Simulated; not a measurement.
# A Cl vacancy in rocksalt LiCl, 63 atoms, charge +1, part 2 of 2

PAW. Earlier steps stand in the parts before.

### Step 4. Nudged elastic band for the jump

Contents of in.yaml:

```yaml
crystal:
  lattice:
    - [10.132709, 0.000000, 0.000000]
    - [0.000000, 10.132709, 0.000000]
    - [0.000000, 0.000000, 10.132709]
  atoms:
    - { symbol: Cl, position: [0.249988, 0.000139, 0.000020] }
    - { symbol: Cl, position: [0.249962, 0.000144, 0.499989] }
    - { symbol: Cl, position: [0.249962, 0.500056, 0.000029] }
    - { symbol: Cl, position: [0.749971, 0.000242, 0.000017] }
    - { symbol: Cl, position: [0.749991, 0.000215, 0.499987] }
    - { symbol: Cl, position: [0.749968, 0.500159, 0.999992] }
    - { symbol: Cl, position: [0.749947, 0.500262, 0.500025] }
    - { symbol: Cl, position: [0.001179, 0.251398, 0.000144] }
    - { symbol: Cl, position: [0.005437, 0.255715, 0.500080] }
    - { symbol: Cl, position: [0.001177, 0.748875, 0.000026] }
    - { symbol: Cl, position: [0.005498, 0.744681, 0.500001] }
    - { symbol: Cl, position: [0.498699, 0.251477, 0.000038] }
    - { symbol: Cl, position: [0.494473, 0.255689, 0.499995] }
    - { symbol: Cl, position: [0.498755, 0.748928, 0.999898] }
    - { symbol: Cl, position: [0.494537, 0.744744, 0.499919] }
    - { symbol: Cl, position: [0.001232, 0.000163, 0.251332] }
    - { symbol: Cl, position: [0.001219, 0.000272, 0.748785] }
    - { symbol: Cl, position: [0.005418, 0.500088, 0.255489] }
    - { symbol: Cl, position: [0.005337, 0.500258, 0.744665] }
    - { symbol: Cl, position: [0.498720, 0.000176, 0.251206] }
    - { symbol: Cl, position: [0.498683, 0.000209, 0.748709] }
    - { symbol: Cl, position: [0.494551, 0.500210, 0.255423] }
    - { symbol: Cl, position: [0.494419, 0.500227, 0.744530] }
    - { symbol: Cl, position: [0.249981, 0.255582, 0.255563] }
    - { symbol: Cl, position: [0.249946, 0.255699, 0.744521] }
    - { symbol: Cl, position: [0.250000, 0.744625, 0.255398] }
    - { symbol: Cl, position: [0.249962, 0.744773, 0.744512] }
    - { symbol: Cl, position: [0.749937, 0.251461, 0.251316] }
    - { symbol: Cl, position: [0.749916, 0.251497, 0.748723] }
    - { symbol: Cl, position: [0.750037, 0.748944, 0.251290] }
    - { symbol: Cl, position: [0.749956, 0.749054, 0.748692] }
    - { symbol: Li, position: [0.998702, 0.000191, 0.999911] }
    - { symbol: Li, position: [0.997516, 0.000458, 0.500146] }
    - { symbol: Li, position: [0.997414, 0.500130, 0.000546] }
    - { symbol: Li, position: [0.978468, 0.500270, 0.500185] }
    - { symbol: Li, position: [0.501117, 0.000293, 0.999778] }
    - { symbol: Li, position: [0.502535, 0.999683, 0.499763] }
    - { symbol: Li, position: [0.502659, 0.500274, 0.999805] }
    - { symbol: Li, position: [0.521404, 0.499990, 0.499862] }
    - { symbol: Li, position: [0.249928, 0.247503, 0.000379] }
    - { symbol: Li, position: [0.250003, 0.228708, 0.500289] }
    - { symbol: Li, position: [0.249934, 0.752570, 0.999887] }
    - { symbol: Li, position: [0.249946, 0.771636, 0.500015] }
    - { symbol: Li, position: [0.749761, 0.249194, 0.000278] }
    - { symbol: Li, position: [0.750012, 0.247680, 0.500043] }
    - { symbol: Li, position: [0.749911, 0.751437, 0.999830] }
    - { symbol: Li, position: [0.750035, 0.752875, 0.499951] }
    - { symbol: Li, position: [0.249996, 0.999940, 0.247484] }
    - { symbol: Li, position: [0.250002, 0.000163, 0.752649] }
    - { symbol: Li, position: [0.250037, 0.499999, 0.228567] }
    - { symbol: Li, position: [0.249778, 0.500308, 0.771520] }
    - { symbol: Li, position: [0.750084, 0.000303, 0.248823] }
    - { symbol: Li, position: [0.749812, 0.000793, 0.751149] }
    - { symbol: Li, position: [0.750014, 0.500244, 0.247420] }
    - { symbol: Li, position: [0.749984, 0.500496, 0.752481] }
    - { symbol: Li, position: [0.999410, 0.249428, 0.249694] }
    - { symbol: Li, position: [0.999401, 0.249985, 0.750924] }
    - { symbol: Li, position: [0.999384, 0.750653, 0.249543] }
    - { symbol: Li, position: [0.999370, 0.750953, 0.750572] }
    - { symbol: Li, position: [0.500312, 0.249531, 0.249498] }
    - { symbol: Li, position: [0.500410, 0.249770, 0.750493] }
    - { symbol: Li, position: [0.500548, 0.750668, 0.249111] }
    - { symbol: Li, position: [0.500620, 0.750719, 0.750247] }
  symmetry: { detect: false }
kpoints:
  mp_grid: { grid: [1, 1, 1], shift: [0.25, 0.25, 0.25] }
hamiltonian:
  xc: pbesol
total_charge: 1
scf:
  occupations: { method: fermi_dirac, width: 0.01 }
neb:
  images: 5
  f_tol: 0.06
  max_iterations: 90
  relax_end_points: true
  final_atoms:
    - { symbol: Cl, position: [0.249988, 0.000139, 0.000020] }
    - { symbol: Cl, position: [0.249962, 0.000144, 0.499989] }
    - { symbol: Cl, position: [0.249962, 0.500056, 0.000029] }
    - { symbol: Cl, position: [0.749971, 0.000242, 0.000017] }
    - { symbol: Cl, position: [0.749991, 0.000215, 0.499987] }
    - { symbol: Cl, position: [0.749968, 0.500159, 0.999992] }
    - { symbol: Cl, position: [0.749947, 0.500262, 0.500025] }
    - { symbol: Cl, position: [0.001179, 0.251398, 0.000144] }
    - { symbol: Cl, position: [0.005437, 0.255715, 0.500080] }
    - { symbol: Cl, position: [0.001177, 0.748875, 0.000026] }
    - { symbol: Cl, position: [0.005498, 0.744681, 0.500001] }
    - { symbol: Cl, position: [0.498699, 0.251477, 0.000038] }
    - { symbol: Cl, position: [0.250000, 0.500000, 0.500000] }
    - { symbol: Cl, position: [0.498755, 0.748928, 0.999898] }
    - { symbol: Cl, position: [0.494537, 0.744744, 0.499919] }
    - { symbol: Cl, position: [0.001232, 0.000163, 0.251332] }
    - { symbol: Cl, position: [0.001219, 0.000272, 0.748785] }
    - { symbol: Cl, position: [0.005418, 0.500088, 0.255489] }
    - { symbol: Cl, position: [0.005337, 0.500258, 0.744665] }
    - { symbol: Cl, position: [0.498720, 0.000176, 0.251206] }
    - { symbol: Cl, position: [0.498683, 0.000209, 0.748709] }
    - { symbol: Cl, position: [0.494551, 0.500210, 0.255423] }
    - { symbol: Cl, position: [0.494419, 0.500227, 0.744530] }
    - { symbol: Cl, position: [0.249981, 0.255582, 0.255563] }
    - { symbol: Cl, position: [0.249946, 0.255699, 0.744521] }
    - { symbol: Cl, position: [0.250000, 0.744625, 0.255398] }
    - { symbol: Cl, position: [0.249962, 0.744773, 0.744512] }
    - { symbol: Cl, position: [0.749937, 0.251461, 0.251316] }
    - { symbol: Cl, position: [0.749916, 0.251497, 0.748723] }
    - { symbol: Cl, position: [0.750037, 0.748944, 0.251290] }
    - { symbol: Cl, position: [0.749956, 0.749054, 0.748692] }
    - { symbol: Li, position: [0.998702, 0.000191, 0.999911] }
    - { symbol: Li, position: [0.997516, 0.000458, 0.500146] }
    - { symbol: Li, position: [0.997414, 0.500130, 0.000546] }
    - { symbol: Li, position: [0.978468, 0.500270, 0.500185] }
    - { symbol: Li, position: [0.501117, 0.000293, 0.999778] }
    - { symbol: Li, position: [0.502535, 0.999683, 0.499763] }
    - { symbol: Li, position: [0.502659, 0.500274, 0.999805] }
    - { symbol: Li, position: [0.521404, 0.499990, 0.499862] }
    - { symbol: Li, position: [0.249928, 0.247503, 0.000379] }
    - { symbol: Li, position: [0.250003, 0.228708, 0.500289] }
    - { symbol: Li, position: [0.249934, 0.752570, 0.999887] }
    - { symbol: Li, position: [0.249946, 0.771636, 0.500015] }
    - { symbol: Li, position: [0.749761, 0.249194, 0.000278] }
    - { symbol: Li, position: [0.750012, 0.247680, 0.500043] }
    - { symbol: Li, position: [0.749911, 0.751437, 0.999830] }
    - { symbol: Li, position: [0.750035, 0.752875, 0.499951] }
    - { symbol: Li, position: [0.249996, 0.999940, 0.247484] }
    - { symbol: Li, position: [0.250002, 0.000163, 0.752649] }
    - { symbol: Li, position: [0.250037, 0.499999, 0.228567] }
    - { symbol: Li, position: [0.249778, 0.500308, 0.771520] }
    - { symbol: Li, position: [0.750084, 0.000303, 0.248823] }
    - { symbol: Li, position: [0.749812, 0.000793, 0.751149] }
    - { symbol: Li, position: [0.750014, 0.500244, 0.247420] }
    - { symbol: Li, position: [0.749984, 0.500496, 0.752481] }
    - { symbol: Li, position: [0.999410, 0.249428, 0.249694] }
    - { symbol: Li, position: [0.999401, 0.249985, 0.750924] }
    - { symbol: Li, position: [0.999384, 0.750653, 0.249543] }
    - { symbol: Li, position: [0.999370, 0.750953, 0.750572] }
    - { symbol: Li, position: [0.500312, 0.249531, 0.249498] }
    - { symbol: Li, position: [0.500410, 0.249770, 0.750493] }
    - { symbol: Li, position: [0.500548, 0.750668, 0.249111] }
    - { symbol: Li, position: [0.500620, 0.750719, 0.750247] }
```

On the command line:

```sh
$ dft run in.yaml --threads 8 --pin off --max-ram 118750MiB --runs-dir r --events-out ev --progress --plain --backend cuda --devices 0, --max-vram 170GiB
```

From the report of the run (the log itself wasn't saved):

```
                           item             value
                    plane waves             20341
                       k points                 1
                          bands               219
                      electrons               312
SCF iterations of the last step                 5
               free energy (eV)       -39499.6610
        E at zero smearing (eV)       -39499.6610
              Fermi energy (eV)             4.903
           largest force (eV/Å)  0.016 on atom 13
```

It took 20 s on 1 × NVIDIA GB200 with 8 threads of Arm Neoverse-V2, shared host; peak host memory 2.2 GiB.

The converged band, image by image:

```
image  path (Å)  energy (eV)  Cl13: x      y  z (Å)
    0      0.00        0.000    5.010  2.591  5.066
    1      0.66        0.177    4.664  2.938  5.061
    2      1.32        0.557    4.246  3.355  5.035
    3      1.99        0.781    3.794  3.797  4.998
    4      2.65        0.556    3.351  4.249  5.036
    5      3.31        0.177    2.935  4.667  5.061
    6      3.98        0.000    2.589  5.013  5.067
```

At the highest image the nearest atoms to Cl13 are Li41 at 2.19 Å, Li39 at 2.19 Å, Li60 at 3.02 Å, Li50 at 3.03 Å, Li51 at 3.19 Å.

The barrier read from these images is 0.78 eV, at the single k point (¼, ¼, ¼) in a cell of 63 atoms.

### Step 5. HSE06 on the same atoms

Contents of in.yaml:

```yaml
crystal:
  lattice:
    - [10.132709, 0.000000, 0.000000]
    - [0.000000, 10.132709, 0.000000]
    - [0.000000, 0.000000, 10.132709]
  atoms:
    - { symbol: Cl, position: [0.249252, 0.992592, 0.999012] }
    - { symbol: Cl, position: [0.252141, 0.999984, 0.499655] }
    - { symbol: Cl, position: [0.250273, 0.500016, 0.000043] }
    - { symbol: Cl, position: [0.748369, 0.001831, 0.999068] }
    - { symbol: Cl, position: [0.745939, 0.004492, 0.499577] }
    - { symbol: Cl, position: [0.757431, 0.500993, 0.998751] }
    - { symbol: Cl, position: [0.750341, 0.498194, 0.499478] }
    - { symbol: Cl, position: [0.992442, 0.249280, 0.998924] }
    - { symbol: Cl, position: [0.999836, 0.252249, 0.499801] }
    - { symbol: Cl, position: [0.001656, 0.748562, 0.999129] }
    - { symbol: Cl, position: [0.004402, 0.745894, 0.499689] }
    - { symbol: Cl, position: [0.499953, 0.250399, 0.000024] }
    - { symbol: Cl, position: [0.374394, 0.374734, 0.493268] }
    - { symbol: Cl, position: [0.500895, 0.757703, 0.998686] }
    - { symbol: Cl, position: [0.497970, 0.750602, 0.499398] }
    - { symbol: Cl, position: [0.998285, 0.998388, 0.251468] }
    - { symbol: Cl, position: [0.998881, 0.998958, 0.747020] }
    - { symbol: Cl, position: [0.007569, 0.497973, 0.257187] }
    - { symbol: Cl, position: [0.007813, 0.497780, 0.741903] }
    - { symbol: Cl, position: [0.497840, 0.007692, 0.257103] }
    - { symbol: Cl, position: [0.497731, 0.007935, 0.741636] }
    - { symbol: Cl, position: [0.507542, 0.507793, 0.236310] }
    - { symbol: Cl, position: [0.506025, 0.506308, 0.759942] }
    - { symbol: Cl, position: [0.242274, 0.242469, 0.235533] }
    - { symbol: Cl, position: [0.244065, 0.244125, 0.760963] }
    - { symbol: Cl, position: [0.252213, 0.742751, 0.257094] }
    - { symbol: Cl, position: [0.252261, 0.742253, 0.741697] }
    - { symbol: Cl, position: [0.742678, 0.252476, 0.257123] }
    - { symbol: Cl, position: [0.742049, 0.252480, 0.741569] }
    - { symbol: Cl, position: [0.751753, 0.751827, 0.251392] }
    - { symbol: Cl, position: [0.751356, 0.751401, 0.746893] }
    - { symbol: Li, position: [0.998204, 0.998359, 0.999773] }
    - { symbol: Li, position: [0.995051, 0.995233, 0.498655] }
    - { symbol: Li, position: [0.003136, 0.499525, 0.999968] }
    - { symbol: Li, position: [0.982278, 0.501244, 0.498825] }
    - { symbol: Li, position: [0.499413, 0.003433, 0.001186] }
    - { symbol: Li, position: [0.501269, 0.982515, 0.498988] }
    - { symbol: Li, position: [0.506252, 0.506627, 0.000071] }
    - { symbol: Li, position: [0.526813, 0.527067, 0.512268] }
    - { symbol: Li, position: [0.243629, 0.243356, 0.000726] }
    - { symbol: Li, position: [0.222821, 0.222907, 0.519754] }
    - { symbol: Li, position: [0.250461, 0.746840, 0.000884] }
    - { symbol: Li, position: [0.248855, 0.768110, 0.499022] }
    - { symbol: Li, position: [0.746708, 0.250820, 0.001165] }
    - { symbol: Li, position: [0.767933, 0.248966, 0.498959] }
    - { symbol: Li, position: [0.751940, 0.751924, 0.999702] }
    - { symbol: Li, position: [0.755092, 0.755456, 0.498723] }
    - { symbol: Li, position: [0.248471, 0.998333, 0.245261] }
    - { symbol: Li, position: [0.248882, 0.994204, 0.755196] }
    - { symbol: Li, position: [0.261432, 0.487964, 0.240935] }
    - { symbol: Li, position: [0.259192, 0.491735, 0.762207] }
    - { symbol: Li, position: [0.748341, 0.002011, 0.247683] }
    - { symbol: Li, position: [0.748624, 0.001496, 0.750982] }
    - { symbol: Li, position: [0.752407, 0.501494, 0.244594] }
    - { symbol: Li, position: [0.754732, 0.501604, 0.754498] }
    - { symbol: Li, position: [0.998065, 0.248746, 0.245161] }
    - { symbol: Li, position: [0.994373, 0.248843, 0.755072] }
    - { symbol: Li, position: [0.001739, 0.748264, 0.247810] }
    - { symbol: Li, position: [0.001398, 0.748728, 0.750849] }
    - { symbol: Li, position: [0.487152, 0.262368, 0.241310] }
    - { symbol: Li, position: [0.492020, 0.258957, 0.762361] }
    - { symbol: Li, position: [0.501168, 0.752626, 0.244569] }
    - { symbol: Li, position: [0.501646, 0.755072, 0.754665] }
  symmetry: { detect: false }
kpoints:
  mp_grid: { grid: [1, 1, 1], shift: [0.25, 0.25, 0.25] }
hamiltonian:
  xc: hse06
total_charge: 1
scf:
  occupations: { method: fermi_dirac, width: 0.01 }
output:
  forces: true
  eigenvalues: true
  populations: true
  charged_corrections: { epsilon: 11 }
  eigenstates: { kpoints: [[0.25, 0.25, 0.25]], e_range: [-6.0, 6.0], localisation: true }
```

On the command line:

```sh
$ dft run in.yaml --threads 8 --pin off --max-ram 118750MiB --runs-dir r --events-out ev --progress --plain --backend cuda --devices 0, --max-vram 170GiB
```

The log of this run was not kept. Its report gave:

```
                   item             value
            plane waves             20341
               k points                 1
                  bands               219
              electrons               312
         SCF iterations                13
   outer exchange loops                 2
       free energy (eV)       -40158.9046
E at zero smearing (eV)       -40158.9046
      Fermi energy (eV)             4.715
   largest force (eV/Å)  0.036 on atom 51
     monopole term (eV)             0.183
```

Run time: 9.9 s. Hardware: 1 × NVIDIA GB200 with 8 threads of Arm Neoverse-V2, shared host; peak host memory 3 GiB.

Top filled level 1.312 eV, lowest empty level 8.117 eV: 6.80 eV apart at the single k point (¼, ¼, ¼).

The states next to the gap (eigenstates.tsv), from the top filled level:

```
level (eV)  spin  filling  atoms sharing it  main element  its share  largest atom
     -0.53  both     2.00              25.2            Cl       0.92             –
     -0.53  both     2.00              19.6            Cl       0.90   Cl13 (0.11)
     -0.51  both     2.00              23.1            Cl       0.91   Cl24 (0.13)
     -0.49  both     2.00              28.8            Cl       0.92             –
      0.00  both     2.00               3.8            Cl       0.93   Cl13 (0.48)
      6.80  both     0.00              19.6            Li       0.64   Cl13 (0.10)
```

### Step 6. Results

The summary covers parts 1 to 2.

```
                   level         time  top filled to lowest empty (eV)
      PBEsol, relaxation  2.5 s (GPU)                             5.46
                   HSE06   10 s (GPU)                             6.78
HSE06, at the band's top  9.9 s (GPU)                             6.80
```

| quantity | value |
| --- | --- |
| relaxation | 4 recorded steps, 0.85 eV gained |
| largest shift | 0.24 Å (Li39) |
| barrier forwards, backwards | 0.78, 0.78 eV |
| jump | Cl by 3.42 Å |
| band iterations | 8 |
| top less start by HSE06 | 0.79 eV |

Relaxation gains 0.85 eV, with shifts up to 0.24 Å (Li39). The PBEsol barrier is 0.78 eV forwards and 0.78 eV back, about 30 times kT at 300 K, without charge corrections. The cell's size and k points aren't converged for it. The top is a first-order saddle. On the same two geometries HSE06 gives 0.79 eV. At the same k points, PBEsol gives a spacing 1.32 eV smaller than the 6.78 eV of HSE06. In a defect cell this spacing can involve defect levels, so it need not be the gap.
